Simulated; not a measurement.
**NbInSe4: a trial structure relaxed**

Aim: relax a trial structure of NbInSe4 and see where it ends.

Computed with an electronic-structure code (DFT PBE, scalar-relativistic, plane waves, PAW, unless a step's input says otherwise).

1 further run of the same task is left out (set aside as unsound or not needed).

## Step 1: The starting structure

It takes space group F-43m (No. 216, cubic). Conventional cell: a = 9.220 Å, b = 9.220 Å, c = 9.220 Å, α = 90.00°, β = 90.00°, γ = 90.00°. Around Nb (site symmetry -43m) lie 12 Se at 3.82 Å and 4 In at 3.99 Å. Around In (site symmetry -43m) lie 12 Se at 3.82 Å and 4 Nb at 3.99 Å. Se (site symmetry 3m) is surrounded by 6 Se at 3.26 Å and 3 Nb at 3.82 Å and 3 In at 3.82 Å.

Coordinates:

```cif
data_structure
_symmetry_space_group_name_H-M 'P 1'
_symmetry_Int_Tables_number 1
_cell_length_a 6.5199
_cell_length_b 6.5199
_cell_length_c 6.5199
_cell_angle_alpha 60.000
_cell_angle_beta 60.000
_cell_angle_gamma 60.000
_cell_volume 195.98
loop_
_atom_site_label
_atom_site_type_symbol
_atom_site_fract_x
_atom_site_fract_y
_atom_site_fract_z
_atom_site_occupancy
Nb1 Nb 0.00000 0.00000 0.00000 1
In1 In 0.75000 0.75000 0.75000 1
Se1 Se 0.37498 0.87505 0.37498 1
Se2 Se 0.37498 0.37498 0.37498 1
Se3 Se 0.87505 0.37498 0.37498 1
Se4 Se 0.37498 0.37498 0.87505 1
```

Recipe of the guess: species swapped into a database cell of CeYMg4 (F-43m, No. 216), with In on the Ce sites, Nb on the Y sites and Se on the Mg sites. The dimensions are guesses.

## Step 2: Probe: one point on a coarse mesh

input.yaml

```yaml
crystal:
  lattice:
    - [0.0, 4.61024108, 4.61024108]
    - [4.61024108, 0.0, 4.61024108]
    - [4.61024108, 4.61024108, 0.0]
  atoms:
    - { symbol: Nb, position: [0.0, 0.0, 0.0] }
    - { symbol: In, position: [0.75, 0.75, 0.75] }
    - { symbol: Se, position: [0.37498367, 0.875049, 0.37498367] }
    - { symbol: Se, position: [0.37498367, 0.37498367, 0.37498367] }
    - { symbol: Se, position: [0.875049, 0.37498367, 0.37498367] }
    - { symbol: Se, position: [0.37498367, 0.37498367, 0.875049] }
basis:
  ecutwfc: 420
kpoints:
  mp_grid: { grid: [4, 4, 4] }
hamiltonian:
  xc: pbe
scf:
  occupations: { method: gaussian, width: 0.1 }
  lower_state_search: "off"
output:
  forces: true
  stress: true
  eigenvalues: true
```

Started as:

```sh
> dft run input.yaml --threads 1 --pin off --max-ram 2560MiB --backend cpu --events-out ev --progress --plain --runs-dir out
```

Log, shortened:

```text
Warning: RAYON_NUM_THREADS=1 ignored (pool sized by the plan → 1); use --threads N
[...]
Pseudopotentials: kind: paw
Pseudopotential: Nb, paw, valence charge 13, recommended cutoff 420 eV (normal), Nb.paw
Pseudopotential: In, paw, valence charge 13, recommended cutoff 420 eV (normal), In.paw
Pseudopotential: Se, paw, valence charge 16, recommended cutoff 420 eV (normal), Se.paw
Functional definition: PBE
[...]
Crystal: 6 atoms, lattice volume = 195.975 Å³
Basis set: ecut = 420 eV, 3839 PW (Γ), exchange–correlation on 90×90×90 points (8 copies of the dense FFT grid, shifted against one another)
Bands: 54, of which v1, the nominal top of the filled ones, is band 45 counted from 1 (44 counted from 0)
Symmetry: 24 space group operations
Space group: F-43m (ITA 216), of the structure as read, at distance tolerance 5.8e-5 Å
k-points: 8 of 64 (time reversal used)
[...]
SCF iter   1: F=—  HF=-32018.968447 eV  |F-HF|=—  |Δ(HF+E_count)|=         —  Δρ=6.89e-3  dr2=3.21e-1  ethr=1.77e-3  ⟨swp⟩=5.9  Hψ=1344  notcnv=0
[...]
SCF iter   8: F=-32018.958692 eV  HF=-32018.958692 eV  |F-HF|=8.68e-9  |Δ(HF+E_count)|=   5.27e-8  Δρ=2.39e-6  dr2=2.67e-8  ethr=1.11e-10  ⟨swp⟩=7.4  Hψ=1579  notcnv=0
[...]
SCF converged after 8 iterations
Free energy (F): -32018.958692 eV
[...]
E sigma→0 (E₀):  -32018.918773 eV
Entropy (-TS):   -0.079838 eV (-13.306 meV/atom)
Fermi energy:    6.210382 eV
[...]
--- Forces (eV/Å), atoms counted from 1 ---
  atom   1  Nb    -0.00000000     0.00000000     0.00000000
  atom   2  In     0.00000000    -0.00000000    -0.00000000
  atom   3  Se     0.03291371    -0.03291371     0.03291371
  atom   4  Se    -0.03291371    -0.03291371    -0.03291371
  atom   5  Se    -0.03291371     0.03291371     0.03291371
  atom   6  Se     0.03291371     0.03291371    -0.03291371
[...]
--- Stress (GPa, compression-positive) ---
       -9.922891      -0.000000       0.000000
       -0.000000      -9.922891      -0.000000
        0.000000      -0.000000      -9.922891
  P = ⅓ Tr σ = -9.9229 GPa (-99.229 kbar)
--- Band table (eV; the first three rows and the last of 8) ---
[...]
```

Wall time 6.4 s (1 thread of Arm Neoverse V1, shared host); peak memory 0.42 GiB.

From the probe: pressure -9.9 GPa, largest force 0.06 eV/Å, gap on this mesh none (metal). A guess like this is first relaxed loosely on the coarse mesh.

## Step 3: Rough relaxation on the coarse mesh

Changes to input.yaml since step 2:

```diff
@@ -25 +25,9 @@
   eigenvalues: true
+  populations: true
+magnetization:
+  spin_polarized: true
+relax:
+  adjacent_minimum: "off"
+  f_tol: 0.04
+  max_steps: 70
+  cell: { stress_tol: 0.4 }
```

Started as:

```sh
> dft run input.yaml --threads 1 --pin off --max-ram 2560MiB --backend cpu --events-out ev --progress --plain --runs-dir out
```

Log:

```text
Warning: RAYON_NUM_THREADS=1 ignored (pool sized by the plan → 1); use --threads N
Engine: dft, aarch64-unknown-linux-gnu
[... 5 set-up lines as earlier in the session ...]
  parameter kappa = 0.804
  parameter beta = 0.06672455060314922
  exchange = pbe_x(kappa = kappa, mu = beta*pi^2/3)
  correlation = pbe_c(beta = beta)
Crystal: 6 atoms, lattice volume = 195.975 Å³
Basis set: ecut = 420 eV, 3839 PW (Γ), exchange–correlation on 90×90×90 points (8 copies of the dense FFT grid, shifted against one another)
Bands: 54, of which v1, the nominal top of the filled ones, is band 45 counted from 1 (44 counted from 0)
[... 2 set-up lines as earlier in the session ...]
k-points: 8 of 64 (time reversal used)
Non-local potential: Nb, projectors of the file, l = 0: 3, l = 1: 2, l = 2: 2, l = 3: 1
Non-local potential: In, projectors of the file, l = 0: 2, l = 1: 2, l = 2: 2, l = 3: 2
Non-local potential: Se, projectors of the file, l = 0: 2, l = 1: 2, l = 2: 3, l = 3: 1
PAW form: soft (Blöchl's): semilocal exchange-correlation on the pseudo side does not see the compensation charge
PAW one-centre angular grid: Nb, 590 points (default); XC on 64 Gauss nodes
PAW one-centre angular grid: In, 590 points (default); XC on 64 Gauss nodes
PAW one-centre angular grid: Se, 590 points (default); XC on 64 Gauss nodes
Initial density: superposition of atomic densities (chi_scale 0.1, normalization cell, long waves kept (reshape's long-wave potential 0.03 eV rms))
Initial wavefunctions: pseudopotential atomic-orbital guess
Functional: x = pbe(κ = 0.804, μ = 0.2195149727645171), c = pbe(β = 0.06672455060314922)
SCF iter   1: F=—  HF=-32024.059811 eV  |F-HF|=—  |Δ(HF+E_count)|=         —  Δρ=5.22e-2 (↑5.22e-2 ↓5.22e-2)  dr2=7.94e1  dr2_m=0.00e0  M=0.000 μB ∫|m|=0.000 μB  β_m=0.30  ethr=3.10e-3  ⟨swp⟩=5.6  Hψ=1360  notcnv=0
preconditioner: auto → Kerker (q_TF=auto, 2.396 Å⁻¹)  [metal: Δε(μ)=0.083 eV  Ē_g=8.440 eV  σ=0.100 eV  W_gap=0.42  n_scr=58 (ndim 8)  ℏωp=17.2 eV  f_vac=0.000  D(μ)=11.97/eV (n_scr^D=112)]
spin=Collinear: Kerker preconditioning applied to the charge; magnetization (m = ρ↑ − ρ↓) channel mixes plain (no charge-response kernel on spin).
SCF iter   2: F=—  HF=-32021.305899 eV  |F-HF|=—  |Δ(HF+E_count)|=    2.75e0  Δρ=3.20e-2 (↑3.20e-2 ↓3.20e-2)  dr2=2.65e1  dr2_m=0.00e0  M=0.000 μB ∫|m|=0.000 μB  β_m=0.25  ethr=3.10e-3  ⟨swp⟩=3.0  Hψ=1117  notcnv=0  defer=16
SCF iter   3: F=—  HF=-32019.716239 eV  |F-HF|=—  |Δ(HF+E_count)|=    1.59e0  Δρ=1.20e-2 (↑1.20e-2 ↓1.20e-2)  dr2=2.77e0  dr2_m=0.00e0  M=0.000 μB ∫|m|=0.000 μB  β_m=0.27  ethr=3.10e-3  ⟨swp⟩=2.0  Hψ=549  notcnv=0  defer=16
SCF iter   4: F=—  HF=-32019.267018 eV  |F-HF|=—  |Δ(HF+E_count)|=   4.49e-1  Δρ=9.14e-3 (↑9.14e-3 ↓9.14e-3)  dr2=2.44e0  dr2_m=0.00e0  M=0.000 μB ∫|m|=0.000 μB  β_m=0.51  ethr=3.07e-3  ⟨swp⟩=2.2  Hψ=567  notcnv=0  defer=15
SCF iter   5: F=—  HF=-32011.570881 eV  |F-HF|=—  |Δ(HF+E_count)|=    7.70e0  Δρ=6.89e-2 (↑6.89e-2 ↓4.69e-2)  dr2=7.75e0  dr2_m=5.66e0  M=11.251 μB ∫|m|=11.437 μB  ethr=2.71e-3  ⟨swp⟩=2.8  Hψ=606  notcnv=0  defer=9
Mixer restart at iter 5: flushing history
SCF iter   6: F=—  HF=-32019.226327 eV  |F-HF|=—  |Δ(HF+E_count)|=         —  Δρ=2.76e-2 (↑2.76e-2 ↓2.14e-2)  dr2=7.30e0  dr2_m=5.33e-1  M=7.000 μB ∫|m|=7.114 μB  β_m=0.51  ethr=2.71e-3  ⟨swp⟩=3.7  Hψ=1800  notcnv=0  defer=27
SCF iter   7: F=—  HF=-32019.568116 eV  |F-HF|=—  |Δ(HF+E_count)|=   3.42e-1  Δρ=4.85e-2 (↑4.85e-2 ↓2.52e-2)  dr2=1.23e1  dr2_m=1.90e0  M=3.616 μB ∫|m|=3.691 μB  β_m=0.39  ethr=2.71e-3  ⟨swp⟩=2.6  Hψ=1497  notcnv=0  defer=48
SCF iter   8: F=—  HF=-32019.271847 eV  |F-HF|=—  |Δ(HF+E_count)|=   2.96e-1  Δρ=1.46e-2 (↑1.45e-2 ↓1.46e-2)  dr2=7.97e-2  dr2_m=3.73e-1  M=4.859 μB ∫|m|=4.923 μB  β_m=0.42  ethr=2.71e-3  ⟨swp⟩=2.3  Hψ=1021  notcnv=0  defer=47
SCF iter   9: F=—  HF=-32019.719348 eV  |F-HF|=—  |Δ(HF+E_count)|=   4.48e-1  Δρ=1.15e-2 (↑1.15e-2 ↓1.07e-2)  dr2=4.95e-1  dr2_m=1.90e-1  M=3.574 μB ∫|m|=3.657 μB  β_m=0.68  ethr=8.86e-5  ⟨swp⟩=2.4  Hψ=1624  notcnv=0  defer=44
SCF iter  10: F=—  HF=-32019.950318 eV  |F-HF|=—  |Δ(HF+E_count)|=   2.31e-1  Δρ=6.52e-3 (↑6.52e-3 ↓2.17e-3)  dr2=1.31e-1  dr2_m=3.06e-2  M=2.876 μB ∫|m|=4.503 μB  β_m=0.84  ethr=8.86e-5  ⟨swp⟩=2.2  Hψ=1720  notcnv=0  defer=33
SCF iter  11: F=—  HF=-32019.974649 eV  |F-HF|=—  |Δ(HF+E_count)|=   2.43e-2  Δρ=3.97e-3 (↑3.97e-3 ↓6.38e-4)  dr2=7.16e-2  dr2_m=9.01e-3  M=2.654 μB ∫|m|=4.751 μB  β_m=0.92  ethr=8.86e-5  ⟨swp⟩=2.1  Hψ=1200  notcnv=0  defer=25
SCF iter  12: F=—  HF=-32019.975996 eV  |F-HF|=—  |Δ(HF+E_count)|=   1.35e-3  Δρ=1.48e-3 (↑1.48e-3 ↓2.78e-4)  dr2=1.35e-2  dr2_m=1.12e-3  M=2.572 μB ∫|m|=4.804 μB  β_m=0.81  ethr=7.96e-5  ⟨swp⟩=1.6  Hψ=853  notcnv=0  defer=25
SCF iter  13: F=—  HF=-32019.975254 eV  |F-HF|=—  |Δ(HF+E_count)|=   7.41e-4  Δρ=5.44e-4 (↑5.44e-4 ↓2.61e-4)  dr2=1.95e-3  dr2_m=2.06e-4  M=2.552 μB ∫|m|=4.787 μB  β_m=0.90  ethr=1.50e-5  ⟨swp⟩=1.1  Hψ=836  notcnv=0  defer=25
SCF iter  14: F=—  HF=-32019.975342 eV  |F-HF|=—  |Δ(HF+E_count)|=   8.84e-5  Δρ=1.79e-4 (↑1.79e-4 ↓1.62e-4)  dr2=2.36e-4  dr2_m=3.62e-5  M=2.553 μB ∫|m|=4.736 μB  β_m=0.95  ethr=2.17e-6  ⟨swp⟩=1.7  Hψ=981  notcnv=0  defer=25
SCF iter  15: F=—  HF=-32019.975380 eV  |F-HF|=—  |Δ(HF+E_count)|=   3.75e-5  Δρ=2.46e-5 (↑2.46e-5 ↓2.15e-5)  dr2=3.26e-6  dr2_m=5.15e-7  M=2.549 μB ∫|m|=4.754 μB  β_m=0.90  ethr=2.62e-7  ⟨swp⟩=1.9  Hψ=994  notcnv=0  defer=25
SCF iter  16: F=—  HF=-32019.975454 eV  |F-HF|=—  |Δ(HF+E_count)|=   7.44e-5  Δρ=8.73e-6 (↑8.73e-6 ↓7.94e-6)  dr2=4.54e-7  dr2_m=9.22e-8  M=2.548 μB ∫|m|=4.755 μB  β_m=0.95  ethr=3.62e-9  ⟨swp⟩=2.1  Hψ=1344  notcnv=0  defer=25
SCF iter  17: F=—  HF=-32019.975455 eV  |F-HF|=—  |Δ(HF+E_count)|=   2.50e-7  Δρ=1.02e-5 (↑1.02e-5 ↓4.83e-6)  dr2=8.98e-7  dr2_m=5.74e-8  M=2.548 μB ∫|m|=4.754 μB  β_m=0.97  ethr=5.05e-10  ⟨swp⟩=2.0  Hψ=1084  notcnv=0  defer=25
iter 18 did not close the SCF: its close was put off until two iterations running show no level that it waits for move by more than its bar (scf_convergence_deferred on its scf_iter line)
SCF iter  18: F=-32019.975455 eV  HF=-32019.975455 eV  |F-HF|=1.36e-8  |Δ(HF+E_count)|=   2.73e-8  Δρ=1.81e-6 (↑1.42e-6 ↓1.81e-6)  dr2=2.21e-8  dr2_m=3.17e-9  M=2.548 μB ∫|m|=4.754 μB  β_m=0.93  ethr=1.11e-10  ⟨swp⟩=6.9  Hψ=3102  notcnv=0
iter 19 did not close the SCF: its close was put off until two iterations running show no level that it waits for move by more than its bar (scf_convergence_deferred on its scf_iter line)
SCF iter  19: F=-32019.975455 eV  HF=-32019.975455 eV  |F-HF|=9.53e-10  |Δ(HF+E_count)|=   1.12e-9  Δρ=4.40e-7 (↑3.27e-7 ↓4.40e-7)  dr2=1.74e-9  dr2_m=1.51e-10  M=2.548 μB ∫|m|=4.754 μB  β_m=0.97  ethr=2.46e-11  ⟨swp⟩=2.1  Hψ=2502  notcnv=0
SCF iter  20: F=-32019.975455 eV  HF=-32019.975455 eV  |F-HF|=2.76e-10  |Δ(HF+E_count)|=  8.73e-11  Δρ=2.24e-7 (↑2.24e-7 ↓9.04e-8)  dr2=3.47e-10  dr2_m=2.29e-11  M=2.548 μB ∫|m|=4.754 μB  ethr=1.94e-12  ⟨swp⟩=1.0  Hψ=1972  notcnv=0
SCF 1 converged in 20 iterations: F = -32019.975455 eV  dr2 = 3.47e-10
relax step   1: F+E_penalty+E_count = -32019.97545458 eV  Δ(F+E_penalty+E_count) = +0.000e0 eV  max|allowed force component| = 2.535e-3 eV/Å  Δτ_max = 0.0000 Å  P = -8.408 GPa  Ω = 195.975 Å³  (20 SCF iters, dr2 threshold 1.00e-7 eV, accepted)
[... from here on, the SCF cycles and remarks between the steps are left out ...]
relax step   2: F+E_penalty+E_count = -32021.32121805 eV  Δ(F+E_penalty+E_count) = -1.346e0 eV  max|allowed force component| = 3.827e-3 eV/Å  Δτ_max = 0.0005 Å  P = -6.997 GPa  Ω = 168.688 Å³  energy of the carried Pulay correction = +2.507e-3 eV  (10 SCF iters, dr2 threshold 6.00e-7 eV, accepted)
relax step   3: F+E_penalty+E_count = -32022.12188683 eV  Δ(F+E_penalty+E_count) = -8.007e-1 eV  max|allowed force component| = 1.440e-2 eV/Å  Δτ_max = 0.0020 Å  P = -2.605 GPa  Ω = 144.059 Å³  energy of the carried Pulay correction = +5.432e-3 eV  (11 SCF iters, dr2 threshold 6.00e-7 eV, accepted)
relax step   4: F+E_penalty+E_count = -32022.16567451 eV  Δ(F+E_penalty+E_count) = -4.379e-2 eV  max|allowed force component| = 8.201e-2 eV/Å  Δτ_max = 0.0162 Å  P = +1.677 GPa  Ω = 132.560 Å³  energy of the carried Pulay correction = +7.102e-3 eV  (8 SCF iters, dr2 threshold 6.00e-7 eV, accepted)
relax step   5: F+E_penalty+E_count = -32022.18594050 eV  Δ(F+E_penalty+E_count) = -2.027e-2 eV  max|allowed force component| = 6.726e-2 eV/Å  Δτ_max = 0.0217 Å  P = -0.048 GPa  Ω = 136.664 Å³  energy of the carried Pulay correction = +6.479e-3 eV  (8 SCF iters, dr2 threshold 6.00e-7 eV, accepted)
relax step   6: F+E_penalty+E_count = -32022.18800729 eV  Δ(F+E_penalty+E_count) = -2.067e-3 eV  max|allowed force component| = 2.881e-3 eV/Å  Δτ_max = 0.0102 Å  P = -0.010 GPa  Ω = 136.507 Å³  energy of the carried Pulay correction = +6.502e-3 eV  (6 SCF iters, dr2 threshold 2.83e-7 eV, accepted)
relax step   7: F+E_penalty+E_count = -32022.18421609 eV  Δ(F+E_penalty+E_count) = +3.791e-3 eV  max|allowed force component| = 2.899e-3 eV/Å  Δτ_max = 0.0000 Å  P = -0.028 GPa  Ω = 136.507 Å³  stress off target by 2.81e-2 GPa  SCF on the basis re-selected at this cell (its energy is not comparable with the rows above)  (6 SCF iters)
basis re-selected at this cell: Δ(F+E_penalty+E_count) = +3.791e-3 eV, ΔP = -0.018 GPa vs the last step (what re-selecting the basis moved, of the pressure what is left beyond the Pulay correction that the steps carried, after the strain that the cell walked since its last selection, with what the two solves' SCF thresholds leave and, on support functions, any second-order correction that the steps lacked; it is no measure of the basis error at this ecutwfc). The dense FFT grid was sized anew with the basis: this SCF ran on 40×40×40 points, the steps before it on 45×45×45, so part of this shift can come from that change (see relax.cell in the input reference). This SCF's stress stands 2.81e-2 GPa from its target on what of the cell is left free (relax.cell.stress_tol is 4.00e-1 GPa) and its largest allowed force component is 2.90e-3 eV/Å (relax.f_tol is 4.00e-2 eV/Å): within both
SCF converged after 6 iterations
Magnetization: 2.5162 μB (46.2581 up, 43.7419 down)
Absolute magnetization: 3.4753 μB (∫|ρ↑−ρ↓|, with the PAW one-centre terms)
Spin contamination: 0.3998 ħ² per cell (⟨S²⟩ above its minimum at these occupations)
Per-site moments (μB) at R_I (Å): [(2.338069171579905, 1.3976132761523248), (0.06506084202293866, 1.397926271063249), (-0.0922717906454805, 1.1905537524937124), (-0.09227179064548037, 1.1905537524937124), (-0.09227179064547998, 1.1905537524937124), (-0.0922717906454807, 1.1905537524937124)]
Free energy (F): -32022.184216 eV
Harris-Foulkes:  -32022.184216 eV  (|F-HF|=1.67e-10)
Internal energy: -32022.159457 eV  (E = F + TS)
E sigma→0 (E₀):  -32022.171837 eV
Entropy (-TS):   -0.024759 eV (-4.126 meV/atom)
Fermi energy:    11.322948 eV
--- Per-component energies (eV) ---
  E_band       = -1559.110527
  E_kinetic    = 1098.771506
  E_local      = -11057.018377  (includes V_loc(G=0)·N_el)
  E_nonlocal   = -1886.943311
  E_hartree    = 5260.461600
  E_xc         = -803.720986
  E_vxc        = -699.318809  (∫ρ·V_xc dr)
  E_paw        = -14873.343437  (= ΣΔE_a)
  E_vpaw       = 464.475896  (= ΣTr[D̂ρ^β])
  E_aug_tail   = -0.002346  (compensation charges beyond the density's cutoff)
  E_ewald      = -9760.364108
  E_smearing   = -0.024759  (= −TS)
  E_closure    = 0.000000  (closes the sum)
  Σ components = -32022.184216   (vs F -32022.184216, Δ=0.00e0)
--- Forces (eV/Å), atoms counted from 1 ---
  atom   1  Nb    -0.00000000     0.00000000     0.00000000
  atom   2  In     0.00000000    -0.00000000    -0.00000000
  atom   3  Se    -0.00289900     0.00289900    -0.00289900
  atom   4  Se     0.00289900     0.00289900     0.00289900
  atom   5  Se     0.00289900    -0.00289900    -0.00289900
  atom   6  Se    -0.00289900    -0.00289900     0.00289900
  max |Σ_I F_I| component: 1.57e-16 eV/Å
--- Stress (GPa, compression-positive) ---
       -0.028064       0.000000       0.000000
        0.000000      -0.028064       0.000000
        0.000000       0.000000      -0.028064
  P = ⅓ Tr σ = -0.0281 GPa (-0.281 kbar)
--- Band table (eV; the first three rows and the last of 16) ---
  k-point 0 ↑: bands = ["-44.9398", "-37.3521", "-37.3368", "-37.3368", "-37.3368", "-37.3143", "-37.3143", "-37.3110", "-37.3110", "-37.3110", "-37.2958", "-37.2958", "-37.2958", "-37.2119", "-37.2119", "-37.2119", "-37.2103", "-37.2103", "-37.2068", "-37.2068", "-37.2068", "-21.0773", "-21.0773", "-21.0773", "-4.6067", "-3.3351", "-3.3351", "-3.3351", "-3.3173", "-3.3173", "-1.0574", "-1.0574", "-1.0574", "3.4399", "5.5732", "5.5732", "5.5732", "6.5492", "6.8549", "6.8549", "10.5138", "10.5138", "10.5138", "11.7801", "11.7801", "12.2508", "12.2508", "12.2508", "12.4628", "12.4628", "12.4628", "12.8864", "13.3496", "13.3496"]
[... 3 lines left out ...]
--- Relaxed structure (6 steps of the walk, 6 accepted, 1 SCFs on fresh bases) ---
  F+E_penalty+E_count = -32022.18421609 eV   max|allowed force component| = 2.899e-3 eV/Å   (the final SCF, on the basis selected at the relaxed cell)
  cell:  # Å, volume = 136.5073 Å³
    - [3.8650724184382554e-33, 4.086723484336626, 4.086723484336626]
    - [4.086723484336626, -1.1153017386470853e-32, 4.086723484336626]
    - [4.086723484336626, 4.086723484336626, -9.643513592500438e-33]
  atoms:
    - { symbol: Nb, position: [6.76119026760477e-20, 5.585327494192405e-20, -1.2444568364794222e-19] }
    - { symbol: In, position: [0.75, 0.75, 0.75] }
    - { symbol: Se, position: [0.3748460518379765, 0.8754618444860706, 0.3748460518379765] }
    - { symbol: Se, position: [0.3748460518379765, 0.3748460518379765, 0.3748460518379765] }
    - { symbol: Se, position: [0.8754618444860706, 0.3748460518379765, 0.3748460518379765] }
    - { symbol: Se, position: [0.3748460518379765, 0.3748460518379765, 0.8754618444860706] }
--- Löwdin populations: 6 sites ---
  site symbol       q [e]    m [muB]
     0     Nb     12.5356     2.7942
     1     In     13.0663     0.1415
     2     Se     16.0227    -0.1175
     3     Se     16.0227    -0.1175
     4     Se     16.0227    -0.1175
     5     Se     16.0227    -0.1175
  spilling = 0.003413 (of n_electrons = 90.000000)
```

It took 2.1 min on 1 thread of Arm Neoverse V1, shared host; peak memory 0.52 GiB.

The steps of the relaxation:

```csv
step,energy from step 1 (eV/cell),largest force component (eV/Å),pressure (GPa),volume (Å³)
1,0.0000,0.0025,-8.41,195.98
2,-1.3458,0.0038,-7.00,168.69
3,-2.1464,0.0144,-2.60,144.06
4,-2.1902,0.0820,1.68,132.56
5,-2.2105,0.0673,-0.05,136.66
6,-2.2126,0.0029,-0.01,136.51
7,-2.2088,0.0029,-0.03,136.51
```

Step 1 is the start. Step 7 repeats the geometry before it on a plane-wave basis chosen anew for that cell, so its energy need not be comparable with the rows above.

Lengths and angles in the start's conventional setting:

|  | before | after | change |
| --- | --- | --- | --- |
| a (Å) | 9.220 | 8.173 | -11.4 % |
| b (Å) | 9.220 | 8.173 | -11.4 % |
| c (Å) | 9.220 | 8.173 | -11.4 % |
| volume (Å³/atom) | 32.66 | 22.75 | -30.3 % |
| shortest distance (Å) | 3.260 | 2.886 | -11.5 % |
| space group (0.01 Å) | F-43m | F-43m | same |

The run keeps the 24 symmetry operations of the start, so it could not have lowered the symmetry.

Site by site:

```csv
atom,moment in the atom's sphere (μB),Löwdin electrons
Nb1,2.34,12.54
In2,0.07,13.07
Se3,-0.09,16.02
Se4,-0.09,16.02
Se5,-0.09,16.02
Se6,-0.09,16.02
```

The Löwdin counts miss 0.31 of the 90 electrons, which the atomic orbitals do not span, so they are no charges.

[end of part 1 of 2]
